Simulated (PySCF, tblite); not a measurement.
# C17H15+, a complex of two parts as drawn: infrared bands, NMR shifts and interaction energy, part 4 of 4

tblite 0.8.0 and PySCF 2.14.0. Atoms count from 0, parts from 1. Earlier steps stand in the parts before.

### Step 7. Counterpoise and decomposition: TPSS-D3(BJ)/6-31+G*

What the job is given:

```
{"job": {"kind": "inter", "xc": "TPSS", "basis": "6-31+G*", "disp": "d3bj", "scf": {"level_shift": 0.3, "guess": "atom"}}, "charge": 1, "multiplicity": 1, "parts": [{"atoms": "0-17", "charge": 0, "multiplicity": 1}, {"atoms": "18-31", "charge": 1, "multiplicity": 1}]}
C      2.241482     0.844496     0.525517
C      1.937459    -0.098418    -0.389707
C      0.545030    -0.426121    -0.302627
C     -0.079266    -1.361404    -1.124994
C     -1.413041    -1.731283    -1.140117
C     -2.454752    -1.264797    -0.339598
C     -2.423506    -0.323773     0.677960
C     -1.342276     0.414627     1.157884
C     -0.029934     0.377994     0.735625
C      1.053439     1.204921     1.332363
H      3.209436     1.279388     0.695935
H      2.612743    -0.547405    -1.094297
H      0.566035    -1.850312    -1.845129
H     -1.686211    -2.481242    -1.872064
H     -3.424547    -1.704185    -0.539260
H     -3.369869    -0.131057     1.167419
H     -1.557529     1.102928     1.966611
H      0.836406     2.280566     1.293662
C      2.521202     1.613012     3.356241
C      1.292202     0.915700     2.871242
C      0.182043     1.416876     3.733159
C     -0.227839     2.696356     3.759437
C      0.397386     3.797462     3.092758
C      1.732811     3.907682     2.872090
C      2.706822     2.940211     3.273889
H      3.302814     0.987536     3.762061
H      1.403032    -0.165011     2.983171
H     -0.311052     0.685246     4.357416
H     -1.101962     2.943715     4.347468
H     -0.228916     4.657006     2.893061
H      2.115100     4.849374     2.501485
H      3.672746     3.340248     3.552174
```

Level: TPSS-D3(BJ)/6-31+G* interaction energy, counterpoise and uncorrected, gas phase.

The program printed:

```text
part 1, own basis, geometry of the cluster
final grid: 155056 points
cycle   1  E = -385.5250327181  dE =  2.549e+00  |g| = 1.094e+00  |ddm| = 1.577e+01
cycle   2  E = -385.7441152029  dE = -2.191e-01  |g| = 7.281e-01  |ddm| = 1.386e+01
cycle   3  E = -385.8724545967  dE = -1.283e-01  |g| = 1.867e-01  |ddm| = 5.644e+00
cycle   4  E = -385.8827824736  dE = -1.033e-02  |g| = 5.272e-02  |ddm| = 2.062e+00
cycle   5  E = -385.8837488087  dE = -9.663e-04  |g| = 8.578e-03  |ddm| = 8.554e-01
cycle   6  E = -385.8837975190  dE = -4.871e-05  |g| = 3.559e-03  |ddm| = 2.217e-01
cycle   7  E = -385.8838055004  dE = -7.981e-06  |g| = 1.846e-03  |ddm| = 8.699e-02
cycle   8  E = -385.8838075839  dE = -2.083e-06  |g| = 6.862e-04  |ddm| = 4.560e-02
cycle   9  E = -385.8838080661  dE = -4.822e-07  |g| = 4.097e-04  |ddm| = 2.442e-02
cycle  10  E = -385.8838082397  dE = -1.737e-07  |g| = 2.358e-04  |ddm| = 1.389e-02
cycle  11  E = -385.8838083071  dE = -6.735e-08  |g| = 1.464e-04  |ddm| = 7.965e-03
cycle  12  E = -385.8838083395  dE = -3.239e-08  |g| = 1.000e-04  |ddm| = 4.320e-03
cycle  13  E = -385.8838083564  dE = -1.689e-08  |g| = 7.201e-05  |ddm| = 2.760e-03
cycle  14  E = -385.8838083658  dE = -9.407e-09  |g| = 6.100e-05  |ddm| = 1.797e-03
cycle  15  E = -385.8838083717  dE = -5.960e-09  |g| = 4.525e-05  |ddm| = 1.082e-03
cycle  16  E = -385.8838083753  dE = -3.588e-09  |g| = 3.762e-05  |ddm| = 7.066e-04
cycle  17  E = -385.8838083775  dE = -2.214e-09  |g| = 3.323e-05  |ddm| = 4.900e-04
cycle  18  E = -385.8838083790  dE = -1.437e-09  |g| = 2.823e-05  |ddm| = 3.145e-04
cycle  19  E = -385.8838083799  dE = -9.380e-10  |g| = 2.323e-05  |ddm| = 2.447e-04
level shift removed, Fock matrix diagonalised once more
converged SCF energy = -385.8838083799

part 2, own basis, geometry of the cluster
final grid: 116064 points
cycle   1  E = -270.4788824765  dE =  1.725e+00  |g| = 7.544e-01  |ddm| = 4.675e+00
cycle   2  E = -270.5870850666  dE = -1.082e-01  |g| = 4.786e-01  |ddm| = 3.206e+00
cycle   3  E = -270.6441374751  dE = -5.705e-02  |g| = 1.045e-01  |ddm| = 7.748e-01
cycle   4  E = -270.6473083099  dE = -3.171e-03  |g| = 4.145e-02  |ddm| = 3.474e-01
cycle   5  E = -270.6478371904  dE = -5.289e-04  |g| = 7.118e-03  |ddm| = 1.385e-01
cycle   6  E = -270.6478668425  dE = -2.965e-05  |g| = 3.113e-03  |ddm| = 6.769e-02
cycle   7  E = -270.6478736425  dE = -6.800e-06  |g| = 1.377e-03  |ddm| = 2.981e-02
cycle   8  E = -270.6478756440  dE = -2.002e-06  |g| = 7.761e-04  |ddm| = 1.157e-02
cycle   9  E = -270.6478763884  dE = -7.443e-07  |g| = 4.657e-04  |ddm| = 4.878e-03
cycle  10  E = -270.6478766793  dE = -2.910e-07  |g| = 2.706e-04  |ddm| = 2.232e-03
cycle  11  E = -270.6478767988  dE = -1.195e-07  |g| = 1.715e-04  |ddm| = 9.804e-04
cycle  12  E = -270.6478768458  dE = -4.703e-08  |g| = 1.372e-04  |ddm| = 6.050e-04
cycle  13  E = -270.6478768686  dE = -2.282e-08  |g| = 9.167e-05  |ddm| = 3.296e-04
cycle  14  E = -270.6478768781  dE = -9.432e-09  |g| = 7.277e-05  |ddm| = 2.395e-04
cycle  15  E = -270.6478768825  dE = -4.457e-09  |g| = 5.762e-05  |ddm| = 1.470e-04
cycle  16  E = -270.6478768849  dE = -2.372e-09  |g| = 4.093e-05  |ddm| = 8.082e-05
cycle  17  E = -270.6478768860  dE = -1.076e-09  |g| = 3.230e-05  |ddm| = 6.094e-05
cycle  18  E = -270.6478768865  dE = -5.305e-10  |g| = 2.577e-05  |ddm| = 4.914e-05
level shift removed, Fock matrix diagonalised once more
converged SCF energy = -270.6478768865

part 1, own basis, relaxed alone
final grid: 155056 points
cycle   1  E = -385.5466967707  dE =  2.641e+00  |g| = 1.125e+00  |ddm| = 1.393e+01
cycle   2  E = -385.7708909378  dE = -2.242e-01  |g| = 7.580e-01  |ddm| = 1.153e+01
cycle   3  E = -385.9080830851  dE = -1.372e-01  |g| = 1.923e-01  |ddm| = 5.762e+00
cycle   4  E = -385.9189611753  dE = -1.088e-02  |g| = 5.407e-02  |ddm| = 1.713e+00
cycle   5  E = -385.9199562561  dE = -9.951e-04  |g| = 9.304e-03  |ddm| = 6.174e-01
cycle   6  E = -385.9200034536  dE = -4.720e-05  |g| = 4.848e-03  |ddm| = 1.709e-01
cycle   7  E = -385.9200132373  dE = -9.784e-06  |g| = 1.708e-03  |ddm| = 8.096e-02
cycle   8  E = -385.9200147378  dE = -1.501e-06  |g| = 5.727e-04  |ddm| = 3.628e-02
cycle   9  E = -385.9200150032  dE = -2.654e-07  |g| = 3.083e-04  |ddm| = 1.506e-02
cycle  10  E = -385.9200150758  dE = -7.259e-08  |g| = 1.449e-04  |ddm| = 7.197e-03
cycle  11  E = -385.9200150937  dE = -1.785e-08  |g| = 8.011e-05  |ddm| = 3.387e-03
cycle  12  E = -385.9200150996  dE = -5.922e-09  |g| = 4.554e-05  |ddm| = 1.338e-03
cycle  13  E = -385.9200151015  dE = -1.928e-09  |g| = 2.012e-05  |ddm| = 5.934e-04
cycle  14  E = -385.9200151021  dE = -5.518e-10  |g| = 1.471e-05  |ddm| = 3.479e-04
level shift removed, Fock matrix diagonalised once more
converged SCF energy = -385.9200151021

part 2, own basis, relaxed alone
final grid: 116064 points
cycle   1  E = -270.5917262632  dE =  1.684e+00  |g| = 6.860e-01  |ddm| = 6.642e+00
cycle   2  E = -270.6976090276  dE = -1.059e-01  |g| = 3.402e-01  |ddm| = 4.285e+00
cycle   3  E = -270.7279922035  dE = -3.038e-02  |g| = 5.621e-02  |ddm| = 6.484e-01
cycle   4  E = -270.7291608719  dE = -1.169e-03  |g| = 1.174e-02  |ddm| = 2.560e-01
cycle   5  E = -270.7292293503  dE = -6.848e-05  |g| = 3.113e-03  |ddm| = 1.472e-01
cycle   6  E = -270.7292359501  dE = -6.600e-06  |g| = 1.257e-03  |ddm| = 4.462e-02
cycle   7  E = -270.7292369338  dE = -9.837e-07  |g| = 5.419e-04  |ddm| = 1.512e-02
cycle   8  E = -270.7292370963  dE = -1.625e-07  |g| = 1.957e-04  |ddm| = 4.401e-03
cycle   9  E = -270.7292371193  dE = -2.299e-08  |g| = 7.372e-05  |ddm| = 1.059e-03
cycle  10  E = -270.7292371227  dE = -3.395e-09  |g| = 2.858e-05  |ddm| = 2.609e-04
cycle  11  E = -270.7292371232  dE = -5.161e-10  |g| = 1.089e-05  |ddm| = 8.738e-05
level shift removed, Fock matrix diagonalised once more
converged SCF energy = -270.7292371232

cluster
final grid: 271120 points
cycle   1  E = -656.1871152682  dE =  4.720e+00  |g| = 1.277e+00  |ddm| = 5.505e+01
cycle   2  E = -656.5069246935  dE = -3.198e-01  |g| = 7.612e-01  |ddm| = 3.526e+01
cycle   3  E = -656.6501818383  dE = -1.433e-01  |g| = 1.672e-01  |ddm| = 1.879e+01
cycle   4  E = -656.6584173484  dE = -8.236e-03  |g| = 5.945e-02  |ddm| = 3.834e+00
cycle   5  E = -656.6595140537  dE = -1.097e-03  |g| = 1.253e-02  |ddm| = 1.501e+00
cycle   6  E = -656.6596083353  dE = -9.428e-05  |g| = 5.585e-03  |ddm| = 5.433e-01
cycle   7  E = -656.6596403902  dE = -3.205e-05  |g| = 2.953e-03  |ddm| = 2.627e-01
cycle   8  E = -656.6596554776  dE = -1.509e-05  |g| = 2.143e-03  |ddm| = 1.339e-01
cycle   9  E = -656.6596637170  dE = -8.239e-06  |g| = 1.676e-03  |ddm| = 5.900e-02
cycle  10  E = -656.6596687262  dE = -5.009e-06  |g| = 1.189e-03  |ddm| = 3.692e-02
cycle  11  E = -656.6596714841  dE = -2.758e-06  |g| = 1.147e-03  |ddm| = 3.032e-02
cycle  12  E = -656.6596733779  dE = -1.894e-06  |g| = 8.449e-04  |ddm| = 1.319e-02
cycle  13  E = -656.6596744028  dE = -1.025e-06  |g| = 8.150e-04  |ddm| = 2.080e-02
cycle  14  E = -656.6596751353  dE = -7.326e-07  |g| = 6.558e-04  |ddm| = 7.447e-03
cycle  15  E = -656.6596755342  dE = -3.989e-07  |g| = 6.145e-04  |ddm| = 1.363e-02
cycle  16  E = -656.6596758166  dE = -2.823e-07  |g| = 5.361e-04  |ddm| = 5.118e-03
cycle  17  E = -656.6596760168  dE = -2.003e-07  |g| = 4.301e-04  |ddm| = 4.695e-03
cycle  18  E = -656.6596761405  dE = -1.236e-07  |g| = 3.588e-04  |ddm| = 3.170e-03
cycle  19  E = -656.6596762174  dE = -7.697e-08  |g| = 3.106e-04  |ddm| = 3.197e-03
cycle  20  E = -656.6596762720  dE = -5.455e-08  |g| = 2.629e-04  |ddm| = 1.483e-03
cycle  21  E = -656.6596763081  dE = -3.618e-08  |g| = 2.218e-04  |ddm| = 1.268e-03
cycle  22  E = -656.6596763321  dE = -2.395e-08  |g| = 1.864e-04  |ddm| = 9.809e-04
cycle  23  E = -656.6596763477  dE = -1.560e-08  |g| = 1.605e-04  |ddm| = 1.040e-03
cycle  24  E = -656.6596763584  dE = -1.074e-08  |g| = 1.373e-04  |ddm| = 6.670e-04
cycle  25  E = -656.6596763659  dE = -7.411e-09  |g| = 1.178e-04  |ddm| = 4.785e-04
cycle  26  E = -656.6596763713  dE = -5.430e-09  |g| = 9.832e-05  |ddm| = 4.885e-04
cycle  27  E = -656.6596763748  dE = -3.553e-09  |g| = 8.346e-05  |ddm| = 3.964e-04
cycle  28  E = -656.6596763774  dE = -2.527e-09  |g| = 6.877e-05  |ddm| = 3.994e-04
cycle  29  E = -656.6596763792  dE = -1.801e-09  |g| = 5.611e-05  |ddm| = 2.935e-04
cycle  30  E = -656.6596763804  dE = -1.272e-09  |g| = 4.455e-05  |ddm| = 2.793e-04
cycle  31  E = -656.6596763813  dE = -8.447e-10  |g| = 3.543e-05  |ddm| = 1.814e-04
cycle  32  E = -656.6596763818  dE = -5.646e-10  |g| = 2.791e-05  |ddm| = 1.560e-04
level shift removed, Fock matrix diagonalised once more
converged SCF energy = -656.6596763818

part 1 in the basis of the cluster
final grid: 271120 points
cycle   1  E = -385.8851319173  dE = -1.261e-03  |g| = 1.117e-02  |ddm| = 1.073e+02
cycle   2  E = -385.8851980135  dE = -6.610e-05  |g| = 3.225e-03  |ddm| = 5.542e+00
cycle   3  E = -385.8852052946  dE = -7.281e-06  |g| = 1.648e-03  |ddm| = 1.907e+00
cycle   4  E = -385.8852068627  dE = -1.568e-06  |g| = 5.374e-04  |ddm| = 6.432e-01
cycle   5  E = -385.8852071331  dE = -2.704e-07  |g| = 2.622e-04  |ddm| = 2.239e-01
cycle   6  E = -385.8852072030  dE = -6.985e-08  |g| = 1.252e-04  |ddm| = 7.908e-02
cycle   7  E = -385.8852072214  dE = -1.845e-08  |g| = 7.892e-05  |ddm| = 2.904e-02
cycle   8  E = -385.8852072277  dE = -6.266e-09  |g| = 3.997e-05  |ddm| = 1.185e-02
cycle   9  E = -385.8852072297  dE = -1.956e-09  |g| = 2.291e-05  |ddm| = 5.176e-03
cycle  10  E = -385.8852072303  dE = -6.822e-10  |g| = 1.291e-05  |ddm| = 2.411e-03
level shift removed, Fock matrix diagonalised once more
converged SCF energy = -385.8852072303

part 2 in the basis of the cluster
final grid: 271120 points
cycle   1  E = -270.6491752611  dE = -1.315e-03  |g| = 1.088e-02  |ddm| = 1.340e+01
cycle   2  E = -270.6492273821  dE = -5.212e-05  |g| = 2.694e-03  |ddm| = 6.038e+00
cycle   3  E = -270.6492312502  dE = -3.868e-06  |g| = 1.089e-03  |ddm| = 1.832e+00
cycle   4  E = -270.6492317795  dE = -5.293e-07  |g| = 2.884e-04  |ddm| = 5.392e-01
cycle   5  E = -270.6492318290  dE = -4.952e-08  |g| = 1.150e-04  |ddm| = 1.649e-01
cycle   6  E = -270.6492318369  dE = -7.878e-09  |g| = 3.878e-05  |ddm| = 5.246e-02
cycle   7  E = -270.6492318381  dE = -1.215e-09  |g| = 1.836e-05  |ddm| = 1.748e-02
cycle   8  E = -270.6492318384  dE = -2.766e-10  |g| = 8.340e-06  |ddm| = 5.859e-03
level shift removed, Fock matrix diagonalised once more
converged SCF energy = -270.6492318384

Interaction energy (kcal/mol)
  counterpoise      -86.926
  uncorrected       -88.625
  dispersion part    -8.338
  deformation        73.456
  binding           -13.469

Decomposition of the uncorrected value (kcal/mol)
  electrostatic    -141.517
  Pauli             289.070
  orbital          -227.840
  dispersion         -8.338

Charge of each part in the cluster: 0.617 0.383
```

Wall time 8.9 min (1 thread of Arm Neoverse V2, shared host); peak memory 1.5 GiB.

In short: -86.93 kcal/mol with counterpoise, basis-set superposition error 1.70.

At this geometry C9 and C19 of different parts are bonded (1.58 Å), so this energy is mostly that of cutting a chemical bond between strained fragments, not an intermolecular interaction.

### Step 8. Comparing the runs

Energies in kcal/mol, with wall time:

```tsv
run	counterpoise	BSSE	electrostatic	Pauli	orbital	dispersion	time
PBE0-D3(BJ)/def2-SVP	-98.10	3.57	-138.2	280.5	-237.8	-6.13	2.4 min
BLYP-D3(BJ)/def2-SVP	-83.47	4.15	-133.5	287.4	-229.2	-12.32	2.7 min
TPSS-D3(BJ)/6-31+G*	-86.93	1.70	-141.5	289.1	-227.8	-8.34	8.9 min
```

### Step 9. What came out

The summary covers parts 1 to 4.

```
                                                   quantity                                                                                                          value
                                  binding energy (GFN2-xTB)                                                   -32.86 kcal/mol (rough: tight binding is poor for bare ions)
                  strongest single infrared mode (GFN2-xTB)                                                                                                      1533 cm⁻¹
                $^{13}$C shifts against TMS (PBE0/pcSseg-1)  182.3, 179.6, 174.5, 155.8, 154.4, 151.5, 150.2, 149.0, 145.4, 141.7, 141.6, 137.9, 137.2, 127.5 ppm and more
                 $^{1}$H shifts against TMS (PBE0/pcSseg-1)                9.71, 9.08, 9.08, 8.99, 8.88, 8.61, 7.91, 7.78, 7.74, 7.53, 7.53, 6.02, 6.00, 4.92 ppm and more
                            largest proton shift on binding                                                                                                 H26, -6.56 ppm
    interaction energy, counterpoise (PBE0-D3(BJ)/def2-SVP)                                                                                                -98.10 kcal/mol
                                        superposition error                                                                                                  3.57 kcal/mol
                          binding energy (with deformation)                                                                                                -18.42 kcal/mol
            ΔG of binding, 298 K, 1 atm (xTB thermal terms)                                                                                                  -4.5 kcal/mol
range of the interaction energy over the runs of this table                                                                                      -98.10 to -83.47 kcal/mol
```

In words: New bonds formed on relaxing, so the results belong to the rearranged structure. At its xTB geometry the search ends with the contact C9···C19 (bond, 1.58 Å); 4 starts can't prove it the lowest minimum. No mode is imaginary at GFN2-xTB; the softest lies at 39 cm⁻¹. NICS(1)zz of -22 ppm above the planar ring from C2 marks a diatropic (aromatic) ring current. On binding (GIAO PBE0/pcSseg-1 NMR shielding, non-relativistic, gas phase), H26 moves most among the protons, 6.56 ppm upfield. At this geometry C9 and C19 of different parts are bonded (1.58 Å), so this energy is mostly that of cutting a chemical bond between strained fragments, not an intermolecular interaction. The parts are strongly deformed in the cluster, so the interaction energy holds bonds cut by the partition and is not to be read as the attraction of intact molecules. With harmonic xTB thermal terms the free energy of binding in the gas phase is about -4.5 kcal/mol; soft modes make that rough. The geometry is that of tight binding, not a minimum at this level, so the binding values are rough. The interaction energy runs from -98.10 (PBE0-D3(BJ)/def2-SVP) to -83.47 kcal/mol (BLYP-D3(BJ)/def2-SVP).
